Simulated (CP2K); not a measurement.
# B2SiH6O (SMILES BB[SiH2]O) at PM6

Aim: the energy difference between two shapes of B2SiH6O at PM6, from 2 runs. 

The calculation is run with CP2K 2026.2.

3 further runs of the same task are left out: 3 set aside as unsound or not needed.

**1. The system as given**

B2SiH6O: 10 atoms, total charge 0, spin state singlet. As SMILES, `BB[SiH2]O`. Geometry: relaxed at GFN2-xTB. This is one conformer, not always the lowest.

Bond lengths: B1–B2 1.592 Å, B2–Si3 1.972 Å, Si3–O4 1.641 Å, B1–H5 1.178 Å, B1–H6 1.177 Å, B2–H7 1.172 Å, Si3–H8 1.481 Å, Si3–H9 1.467 Å, O4–H10 0.952 Å. Some angles: B1–B2–Si3 117.5°, B2–Si3–O4 115.2°, B1–B2–H7 128.4°, Si3–B2–H7 114.1°, B2–B1–H5 123.4°, B2–B1–H6 122.8°, B2–Si3–H8 111.3°, B2–Si3–H9 116.3°, O4–Si3–H8 107.4°, O4–Si3–H9 98.0°.

**2. Energy and gradient at PM6**

calc.inp

```
&GLOBAL
    PROJECT calc
    RUN_TYPE ENERGY_FORCE
    PRINT_LEVEL MEDIUM
&END GLOBAL
&FORCE_EVAL
    METHOD QS
    &DFT
        # Quickstep
        &QS
            METHOD PM6
            EPS_DEFAULT 1.0E-10
            &SE
                &COULOMB
                    CUTOFF [angstrom] 50
                    RC_RANGE [angstrom] 0
                &END COULOMB
                &EXCHANGE
                    CUTOFF [angstrom] 50
                    RC_RANGE [angstrom] 0
                &END EXCHANGE
            &END SE
        &END QS
        &POISSON
            PERIODIC NONE
            POISSON_SOLVER ANALYTIC
        &END POISSON
        &SCF
            SCF_GUESS ATOMIC
            EPS_SCF 1.0E-06
            MAX_SCF 80
            ADDED_MOS 2
            &DIAGONALIZATION
                ALGORITHM STANDARD
            &END DIAGONALIZATION
            &MIXING
                METHOD DIRECT_P_MIXING
                ALPHA 0.4
            &END MIXING
        &END SCF
        &PRINT
            &MOMENTS
                PERIODIC F
                REFERENCE COM
                MAX_MOMENT 1
            &END MOMENTS
            &MO ON
                ENERGIES T
                OCCUPATION_NUMBERS T
                NDIGITS 6
                &EACH
                    QS_SCF 0
                &END EACH
                ADD_LAST NUMERIC
            &END MO
            &HIRSHFELD OFF
            &END HIRSHFELD
        &END PRINT
    &END DFT
    &SUBSYS
        # vacuum box
        &CELL
            ABC 14.2 13.6 13.1
            PERIODIC NONE
        &END CELL
        &COORD
            B     -0.931320     1.490060    -0.369350
            B      0.330480     0.980790     0.456260
            Si     0.765390    -0.940680     0.362390
            O      0.011960    -1.769070    -0.837510
            H     -2.033100     1.456520     0.045380
            H     -0.860200     1.837020    -1.491490
            H      1.050970     1.601910     1.141710
            H      0.451640    -1.625350     1.637160
            H      2.147280    -1.278410     0.005890
            H     -0.933100    -1.752790    -0.950450
        &END COORD
        &TOPOLOGY
            &CENTER_COORDINATES
            &END CENTER_COORDINATES
        &END TOPOLOGY
    &END SUBSYS
    # extra output
    &PRINT
        &FORCES ON
        &END FORCES
    &END PRINT
&END FORCE_EVAL
```

Started as:

```bash
$ OMP_NUM_THREADS=1 cp2k.psmp -i calc.inp > calc.out 2>&1
```

Standard output:

```text
CP2K| version string:                                       CP2K version 2026.2
[...]
 GLOBAL| Method name                                                        CP2K
[...]
 GLOBAL| Run type                                                   ENERGY_FORCE
[...]
                             - Atoms:                                         10
[...]
                             - Spherical basis functions:                     27
[...]
 Number of electrons:                                                         22
[...]
     1 P_Mix/Diag. 0.40E+00    0.0     0.73148969       -15.1200483090 -1.51E+01
[...]
    18 DIIS/Diag.  0.25E-06    0.0     0.00000076       -20.3642583591 -4.06E-11
  *** SCF run converged in    18 steps ***
  Core-core repulsion energy [eV]:                           1020.67968683487982
  Core Hamiltonian energy [eV]:                              -873.65625524458324
  Two-electron integral energy [eV]:                        -1402.32616551038586
  Electronic energy [eV]:                                   -1574.81933799977628
  Total energy [eV]:                                         -554.13965116489635
  Atomic reference energy [eV]:                               554.71871410442407
  Heat of formation [kcal/mol]:                                13.35350967265454
[...]
 SE_DIPOLE| Moment [Debye]          1.21792280      -0.60499816      -0.55745385
 SE_DIPOLE| Derivative [a.u.]       0.00000000       0.00000000       0.00000000
 ENERGY| Total FORCE_EVAL ( QS ) energy [hartree]            -20.364258359150242
 FORCES| Atomic forces [hartree/bohr]
 FORCES|   Atom     x               y               z               |f|
 FORCES|      1  1.38438499E-02 -2.37486424E-03  1.08821519E-02   1.77683255E-02
 FORCES|      2 -2.35306168E-02  1.12631879E-02 -1.45885578E-02   2.98893852E-02
 FORCES|      3  2.24947102E-02 -2.56211309E-02  6.73205841E-03   3.47530566E-02
 FORCES|      4 -2.36830450E-02  6.64544412E-03  3.45570369E-03   2.48392922E-02
 FORCES|      5 -1.91534219E-03 -2.03458178E-03  5.75625633E-03   6.39863623E-03
 FORCES|      6  5.45638316E-03  4.14340496E-04 -4.37395098E-03   7.00537240E-03
 FORCES|      7  4.09890812E-03  7.60381211E-03  5.04093267E-03   1.00015003E-02
 FORCES|      8 -2.16465664E-03  7.21741846E-03 -1.55215430E-03   7.69324708E-03
 FORCES|      9  3.22308578E-03  7.57335228E-03  1.78907838E-03   8.42287054E-03
 FORCES|     10  2.17672346E-03 -1.06869785E-02 -1.31415183E-02   1.70777380E-02
 FORCES| Sum     3.36536354E-16 -1.09634524E-15 -1.59594560E-16
 FORCES| Total atomic force                                       1.15788601E-15
[...]
```

Run time: 0.87 s. Hardware: 1 thread of Intel Xeon 6975P-C (Granite Rapids), shared host; peak memory 0.19 GiB.

**3. The distorted shape**

qs.inp

```
&GLOBAL
    PROJECT_NAME qs
    RUN_TYPE ENERGY_FORCE
    PRINT_LEVEL MEDIUM
&END GLOBAL

&FORCE_EVAL
    METHOD Quickstep
    &DFT
        CHARGE 0
        MULTIPLICITY 1
        &QS
            METHOD PM6
            EPS_DEFAULT 1.0E-10
            &SE
                &COULOMB
                    CUTOFF [angstrom] 50
                    RC_RANGE [angstrom] 0
                &END COULOMB
                &EXCHANGE
                    CUTOFF [angstrom] 50
                    RC_RANGE [angstrom] 0
                &END EXCHANGE
            &END SE
        &END QS
        &POISSON
            PERIODIC NONE
            POISSON_SOLVER ANALYTIC
        &END POISSON
        &SCF
            SCF_GUESS ATOMIC
            EPS_SCF 1.0E-06
            MAX_SCF 80
            ADDED_MOS 2
            &DIAGONALIZATION
                ALGORITHM STANDARD
            &END DIAGONALIZATION
            &MIXING
                METHOD DIRECT_P_MIXING
                ALPHA 0.4
            &END MIXING
        &END SCF
        &PRINT
            &MOMENTS
                PERIODIC F
                REFERENCE COM
                MAX_MOMENT 1
            &END MOMENTS
            &MO ON
                ENERGIES T
                OCCUPATION_NUMBERS T
                NDIGITS 6
                &EACH
                    QS_SCF 0
                &END EACH
                ADD_LAST NUMERIC
            &END MO
            &HIRSHFELD OFF
            &END HIRSHFELD
        &END PRINT
    &END DFT
    &SUBSYS
        &CELL
            ABC [angstrom] 14.2 13.6 13.1
            PERIODIC NONE
        &END CELL
        &COORD
            B     -0.906339     1.377451    -0.339860
            B      0.279690     1.057177     0.417253
            Si     0.734827    -0.998521     0.370623
            O      0.018333    -1.787918    -0.806072
            H     -2.057505     1.504383     0.145760
            H     -0.847837     1.860113    -1.523074
            H      1.090042     1.501561     1.060141
            H      0.532304    -1.573997     1.591860
            H      2.106906    -1.255983     0.087393
            H     -0.778779    -1.728082    -0.895959
        &END COORD
        &TOPOLOGY
            &CENTER_COORDINATES
            &END CENTER_COORDINATES
        &END TOPOLOGY
    &END SUBSYS
    &PRINT
        &FORCES ON
        &END FORCES
    &END PRINT
&END FORCE_EVAL
```

Started as:

```bash
$ OMP_NUM_THREADS=1 cp2k.psmp -i qs.inp > qs.out 2>&1
```

Standard output:

```text
CP2K| version string:                                       CP2K version 2026.2
[...]
 GLOBAL| Method name                                                        CP2K
[...]
 GLOBAL| Run type                                                   ENERGY_FORCE
[...]
                             - Atoms:                                         10
[...]
                             - Spherical basis functions:                     27
[...]
 Number of electrons:                                                         22
[...]
     1 P_Mix/Diag. 0.40E+00    0.0     0.74774438       -14.8916287584 -1.49E+01
[...]
    18 DIIS/Diag.  0.22E-06    0.0     0.00000089       -20.3280417903 -5.06E-11
  *** SCF run converged in    18 steps ***
  Core-core repulsion energy [eV]:                           1038.64260116239620
  Core Hamiltonian energy [eV]:                              -875.45159333187053
  Two-electron integral energy [eV]:                        -1432.69031207639841
  Electronic energy [eV]:                                   -1591.79674937006962
  Total energy [eV]:                                         -553.15414820767342
  Atomic reference energy [eV]:                               554.71871410442407
  Heat of formation [kcal/mol]:                                36.07974955676731
[...]
 SE_DIPOLE| Moment [Debye]          0.93938064       0.15058955      -0.40548882
 SE_DIPOLE| Derivative [a.u.]       0.00000000       0.00000000       0.00000000
 ENERGY| Total FORCE_EVAL ( QS ) energy [hartree]            -20.328041790290442
 FORCES| Atomic forces [hartree/bohr]
 FORCES|   Atom     x               y               z               |f|
 FORCES|      1 -7.49869928E-02  5.53249823E-02 -5.02199332E-02   1.05858134E-01
 FORCES|      2  2.15238597E-02 -4.91736292E-02  7.28630031E-03   5.41702180E-02
 FORCES|      3  4.54943140E-02  3.94666964E-02  9.37143460E-03   6.09522479E-02
 FORCES|      4  2.10290116E-02 -5.71122437E-03  4.17898982E-04   2.17947712E-02
 FORCES|      5  3.07959681E-02 -1.15304718E-02 -1.15090972E-02   3.48396720E-02
 FORCES|      6  1.15393165E-03 -2.36072313E-02  3.61961431E-02   4.32295467E-02
 FORCES|      7  2.47715343E-02  1.87956728E-02  2.09119590E-02   3.74728737E-02
 FORCES|      8 -1.29730011E-02 -1.03251277E-02  2.96852604E-02   3.40017897E-02
 FORCES|      9  1.41616991E-02  4.62393600E-03 -3.92011639E-03   1.54046038E-02
 FORCES|     10 -7.09703245E-02 -1.78636032E-02 -3.82198497E-02   8.25630195E-02
 FORCES| Sum    -2.77555756E-17 -1.66533454E-16 -4.92661467E-16
 FORCES| Total atomic force                                       5.20786986E-16
[...]
```

Run time: 0.93 s. Hardware: 1 thread of Intel Xeon 6975P-C (Granite Rapids), shared host; peak memory 0.19 GiB.

**4. Summary of results**

At PM6:

| quantity | value |
| --- | --- |
| first shape: total energy | -20.36426 Eh |
| first shape: dipole moment | 1.47 D |
| first shape: HOMO energy | -9.20 eV |
| first shape: LUMO energy | -1.08 eV |
| first shape: HOMO–LUMO gap | 8.12 eV |
| first shape: heat of formation at this unrelaxed shape | 13.4 kcal/mol |
| first shape: largest force on an atom | 1.787 eV/Å |
| distorted shape: total energy | -20.32804 Eh |
| distorted shape: dipole moment | 1.03 D |
| distorted shape: HOMO energy | -9.01 eV |
| distorted shape: LUMO energy | -0.86 eV |
| distorted shape: HOMO–LUMO gap | 8.14 eV |
| distorted shape: heat of formation at this unrelaxed shape | 36.1 kcal/mol |
| distorted shape: largest force on an atom | 5.443 eV/Å |
| energy change with the atoms displaced | 0.986 eV |

With the atoms displaced the energy rises by 0.99 eV (22.7 kcal/mol). The first shape isn't relaxed at this level, so the change isn't measured from a minimum. The largest force (first shape) is 1.79 eV/Å: the shape isn't a stationary point for this species at this level.
